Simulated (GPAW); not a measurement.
Crystal: Fe3Si.

```xyz
4
Lattice="2.8356 0.0000 0.0000 0.0000 2.8356 0.0000 0.0000 0.0000 5.5070" Properties=species:S:1:pos:R:3 pbc="T T T"
Fe    1.4178    1.4178    1.3340
Fe    0.0000    0.0000    2.7535
Fe    1.4178    1.4178    4.1730
Si    0.0000    0.0000    0.0000
```

Measurements of this composition are mostly on another form, of space group No. 225.

Base run:

* Program: GPAW 26.7.0
* Functional: PBEsol
* Potentials or basis: PAW data sets generated in the run's folder for this functional
* Cutoff: 600 eV
* Basis: pw
* k mesh: 7 × 7 × 4
* Occupations: fermi-dirac, width 0.05 eV
* Spin: collinear spin, ferromagnetic start
* Starting moments: [3.0, 3.0, 3.0, 0.0] μB
* Hubbard terms: Fe d U = 1 eV

Its results: pressure -2.2 GPa; net moment 5.75 μB per cell; site moments Fe +1.62, +2.75; Si -0.09 μB; largest force 0.051 eV/Å.

Task: After a change of settings the same cell gave: pressure 5.9 GPa; net moment 6.79 μB per cell; site moments Fe +2.15, +2.86; Si -0.12 μB; largest force 0.244 eV/Å. Which change was it?
A. hubbard terms from Fe d U = 1 eV to none
B. k mesh from 7 × 7 × 4 to 8 × 8 × 4; hubbard terms from Fe d U = 1 eV to none
C. hubbard terms from Fe d U = 1 eV to Fe d U = 2 eV
D. k mesh from 7 × 7 × 4 to 9 × 9 × 5; hubbard terms from Fe d U = 1 eV to none

Result: C.

Caveats: the U is typed as a test and isn't derived for this compound.

Not every run made on this cell is shown here.

Wall-clock times with 4 atoms in the input: PBEsol single point, 3.3 min; PBEsol+U band structure (4 runs), 4.1 to 4.7 min each; PBEsol band structure (2 runs), 4 to 4.8 min each. They ran on one thread of Arm Neoverse V1. The times give a sense of scale, and aren't a controlled comparison. The hosts were shared with other jobs.
